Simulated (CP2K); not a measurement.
# GFN0-xTB run of C3H2F4 (SMILES FCC(F)=C(F)F)

Aim: the energy change on altering one bond length of C3H2F4 at GFN0-xTB, from 2 runs. 

The calculation is run with CP2K 2026.2.

3 further runs of the same task are left out: 3 set aside as unsound or not needed.

## Step 1: The molecule

C3H2F4: 9 atoms, total charge 0, spin state singlet. As SMILES, `FCC(F)=C(F)F`. The coordinates come from a PBE0-D4/def2-TZVP relaxation. This is one conformer, not always the lowest.

Bond lengths: F1–C2 1.367 Å, C2–C3 1.490 Å, C3–F4 1.341 Å, C3–C5 1.323 Å, C5–F6 1.307 Å, C5–F7 1.311 Å, C2–H8 1.096 Å, C2–H9 1.096 Å. Some angles: F1–C2–C3 112.0°, C2–C3–F4 111.9°, C2–C3–C5 129.8°, F4–C3–C5 118.3°, C3–C5–F6 125.2°, C3–C5–F7 123.0°, F6–C5–F7 111.7°, F1–C2–H8 109.0°, F1–C2–H9 109.0°, C3–C2–H8 109.2°.

## Step 2: Energy and forces at GFN0-xTB

The input, mol.inp:

```
&GLOBAL
 PROJECT mol
 RUN_TYPE ENERGY_FORCE
 PRINT_LEVEL MEDIUM
&END GLOBAL

&FORCE_EVAL
 METHOD Quickstep
 &DFT
  CHARGE 0
  MULTIPLICITY 1
  &QS
   METHOD XTB
   EPS_DEFAULT 1.0E-10
   &XTB
    GFN_TYPE 0
    CHECK_ATOMIC_CHARGES F
   &END XTB
  &END QS
  &POISSON
   PERIODIC NONE
   POISSON_SOLVER ANALYTIC
  &END POISSON
  &SCF
   SCF_GUESS ATOMIC
   EPS_SCF 1.0E-06
   MAX_SCF 150
   ADDED_MOS 8
   &DIAGONALIZATION
    ALGORITHM STANDARD
   &END DIAGONALIZATION
   &MIXING
    METHOD DIRECT_P_MIXING
    ALPHA 0.4
   &END MIXING
   &SMEAR ON
    METHOD FERMI_DIRAC
    ELECTRONIC_TEMPERATURE [K] 300
   &END SMEAR
  &END SCF
  &PRINT
   &MOMENTS
    PERIODIC F
    REFERENCE COM
    MAX_MOMENT 1
   &END MOMENTS
   &MO ON
    ENERGIES T
    OCCUPATION_NUMBERS T
    NDIGITS 6
    &EACH
     QS_SCF 0
    &END EACH
    ADD_LAST NUMERIC
   &END MO
   &HIRSHFELD OFF
   &END HIRSHFELD
  &END PRINT
 &END DFT
 &SUBSYS
  &CELL
   ABC [angstrom] 12.3 11.3 9.7
   PERIODIC NONE
  &END CELL
  &COORD
   UNIT bohr
   F     -2.3804880     2.6915369     0.0691640
   C     -2.2395144     0.1298242     0.3669848
   C      0.3900395    -0.8263772     0.0496998
   F      0.5226982    -3.3404689     0.3393948
   C      2.4970841     0.4221648    -0.4548571
   F      2.6626241     2.8648248    -0.7851812
   F      4.7020165    -0.6855926    -0.6833250
   H     -2.9232173    -0.3673628     2.2584117
   H     -3.4695372    -0.7797010    -1.0300897
  &END COORD
  &TOPOLOGY
   &CENTER_COORDINATES
   &END CENTER_COORDINATES
  &END TOPOLOGY
 &END SUBSYS
 &PRINT
  &FORCES ON
  &END FORCES
 &END PRINT
&END FORCE_EVAL
```

Run with:

```console
$ OMP_NUM_THREADS=1 cp2k.psmp -i mol.inp -o mol.out
```

What it wrote:

```text
CP2K| version string:                                       CP2K version 2026.2
[...]
 GLOBAL| Method name                                                        CP2K
[...]
 GLOBAL| Run type                                                   ENERGY_FORCE
[...]
                             - Atoms:                                          9
[...]
                             - Spherical basis functions:                     32
[...]
 Number of electrons:                                                         42
[...]
  Fermi energy:                                                -0.24229588449234
[...]
 TB_DIPOLE| Moment [Debye]         -0.96280142      -0.47779730       0.22130860
 TB_DIPOLE| Derivative [a.u.]       0.00000000       0.00000000       0.00000000
[...]
 ENERGY| Total FORCE_EVAL ( QS ) energy [hartree]            -22.843216468703716
 FORCES| Atomic forces [hartree/bohr]
 FORCES|   Atom     x               y               z               |f|
 FORCES|      1  2.60592926E-03 -1.05754367E-02  8.95325569E-04   1.09285102E-02
 FORCES|      2 -1.72163401E-03 -2.62391090E-03  6.17851578E-04   3.19854227E-03
 FORCES|      3  1.09143970E-02  1.43193618E-02 -3.59682497E-03   1.83604285E-02
 FORCES|      4 -2.58785613E-05  8.08310198E-04 -9.69670276E-05   8.14516839E-04
 FORCES|      5 -2.17819336E-02 -1.64671564E-02  5.65920525E-03   2.78863134E-02
 FORCES|      6  3.65046725E-04  9.30327983E-03 -1.21471868E-03   9.38934589E-03
 FORCES|      7  1.06083017E-02 -2.65727557E-03 -1.42962421E-03   1.10290980E-02
 FORCES|      8 -4.25399477E-04  3.99085803E-03 -9.59162191E-05   4.01461236E-03
 FORCES|      9 -5.38828974E-04  3.90196964E-03 -7.38331296E-04   4.00759739E-03
 FORCES| Sum     8.84708973E-17  3.81639165E-17  1.18828558E-16
 FORCES| Total atomic force                                       1.52983040E-16
[...]
```

Wall time 0.4 s (1 thread of Arm Neoverse N1, shared host); peak memory 0.14 GiB.

## Step 3: The distorted shape at the same level

The input, run.inp:

```
&GLOBAL
  PROJECT_NAME run
  RUN_TYPE ENERGY_FORCE
  PRINT_LEVEL MEDIUM
&END

&FORCE_EVAL
  METHOD QS
  &DFT
    # Quickstep
    &QS
      METHOD XTB
      EPS_DEFAULT 1.0E-10
      &XTB
        GFN_TYPE 0
        CHECK_ATOMIC_CHARGES F
      &END
    &END
    &POISSON
      PERIODIC NONE
      POISSON_SOLVER ANALYTIC
    &END
    &SCF
      SCF_GUESS ATOMIC
      EPS_SCF 1.0E-06
      MAX_SCF 150
      ADDED_MOS 8
      &DIAGONALIZATION
        ALGORITHM STANDARD
      &END
      &MIXING
        METHOD DIRECT_P_MIXING
        ALPHA 0.4
      &END
      &SMEAR ON
        METHOD FERMI_DIRAC
        ELECTRONIC_TEMPERATURE [K] 300
      &END
    &END
    &PRINT
      &MOMENTS
        PERIODIC F
        REFERENCE COM
        MAX_MOMENT 1
      &END
      &MO ON
        ENERGIES T
        OCCUPATION_NUMBERS T
        NDIGITS 6
        &EACH
          QS_SCF 0
        &END
        ADD_LAST NUMERIC
      &END
      &HIRSHFELD OFF
      &END
    &END
  &END
  &SUBSYS
    &CELL
      ABC 12.3 11.3 9.7
      PERIODIC NONE
    &END
    &COORD
      UNIT bohr
      F     -2.3945816     2.9476250     0.0393913
      C     -2.2395144     0.1298242     0.3669848
      C      0.3900395    -0.8263772     0.0496998
      F      0.5226982    -3.3404689     0.3393948
      C      2.4970841     0.4221648    -0.4548571
      F      2.6626241     2.8648248    -0.7851812
      F      4.7020165    -0.6855926    -0.6833250
      H     -2.9232173    -0.3673628     2.2584117
      H     -3.4695372    -0.7797010    -1.0300897
    &END
    &TOPOLOGY
      &CENTER_COORDINATES
      &END
    &END
  &END
  &PRINT
    &FORCES ON
    &END
  &END
&END
```

Run with:

```console
$ OMP_NUM_THREADS=1 cp2k.psmp run.inp > run.out
```

What it wrote:

```text
CP2K| version string:                                       CP2K version 2026.2
[...]
 GLOBAL| Method name                                                        CP2K
[...]
 GLOBAL| Run type                                                   ENERGY_FORCE
[...]
                             - Atoms:                                          9
[...]
                             - Spherical basis functions:                     32
[...]
 Number of electrons:                                                         42
[...]
  Fermi energy:                                                -0.24231947489694
[...]
 TB_DIPOLE| Moment [Debye]         -0.84663153      -1.17406627       0.28926193
 TB_DIPOLE| Derivative [a.u.]       0.00000000       0.00000000       0.00000000
[...]
 ENERGY| Total FORCE_EVAL ( QS ) energy [hartree]            -22.828127840961571
 FORCES| Atomic forces [hartree/bohr]
 FORCES|   Atom     x               y               z               |f|
 FORCES|      1  6.04658348E-03 -9.08889386E-02  1.03935058E-02   9.16808883E-02
 FORCES|      2 -3.09549095E-03  6.03129697E-02 -7.04533391E-03   6.08019170E-02
 FORCES|      3  9.13288789E-03  1.83848805E-02 -3.80951228E-03   2.08788375E-02
 FORCES|      4 -1.27184449E-03  2.14853455E-03 -5.96757556E-05   2.49746878E-03
 FORCES|      5 -2.16735216E-02 -1.63295297E-02  5.62530887E-03   2.77135197E-02
 FORCES|      6  3.82394601E-04  9.23032651E-03 -1.20869763E-03   9.31697929E-03
 FORCES|      7  1.02989122E-02 -2.65498426E-03 -1.37830285E-03   1.07245630E-02
 FORCES|      8 -1.30453947E-04  9.73555103E-03 -2.60660098E-03   1.00793026E-02
 FORCES|      9  3.10532820E-04  1.00611903E-02  8.93087174E-05   1.00663775E-02
 FORCES| Sum     1.91903785E-16  6.41847686E-17  1.11686376E-16
 FORCES| Total atomic force                                       2.31128955E-16
[...]
```

Wall time 0.4 s (1 thread of Arm Neoverse N1, shared host); peak memory 0.14 GiB.

## Step 4: What came out

At GFN0-xTB:

| quantity | value |
| --- | --- |
| first shape: total energy | -22.84322 Eh |
| first shape: dipole moment (from atomic charges alone) | 1.10 D |
| first shape: HOMO energy | -10.38 eV |
| first shape: LUMO energy | -5.72 eV |
| first shape: HOMO–LUMO gap | 4.66 eV |
| first shape: dispersion energy | -5.65 kJ/mol |
| first shape: largest force on an atom | 1.434 eV/Å |
| distorted shape: total energy | -22.82813 Eh |
| distorted shape: dipole moment (from atomic charges alone) | 1.48 D |
| distorted shape: HOMO energy | -10.38 eV |
| distorted shape: LUMO energy | -5.72 eV |
| distorted shape: HOMO–LUMO gap | 4.67 eV |
| distorted shape: dispersion energy | -5.62 kJ/mol |
| distorted shape: largest force on an atom | 4.714 eV/Å |
| energy change with the F1–C2 bond stretched from 1.367 to 1.503 Å | 0.411 eV |

What this shows: With the F1–C2 bond stretched from 1.367 to 1.503 Å the energy rises by 0.41 eV (39.6 kJ/mol). The first shape isn't relaxed at this level, so the change isn't measured from a minimum. The largest force (first shape) is 1.43 eV/Å: the shape isn't a stationary point for this species at this level. The dipole (first shape) comes from point charges on the atoms alone, without atomic dipoles, so it is partial. The dipole (distorted shape) comes from point charges on the atoms alone, without atomic dipoles, so it is partial.
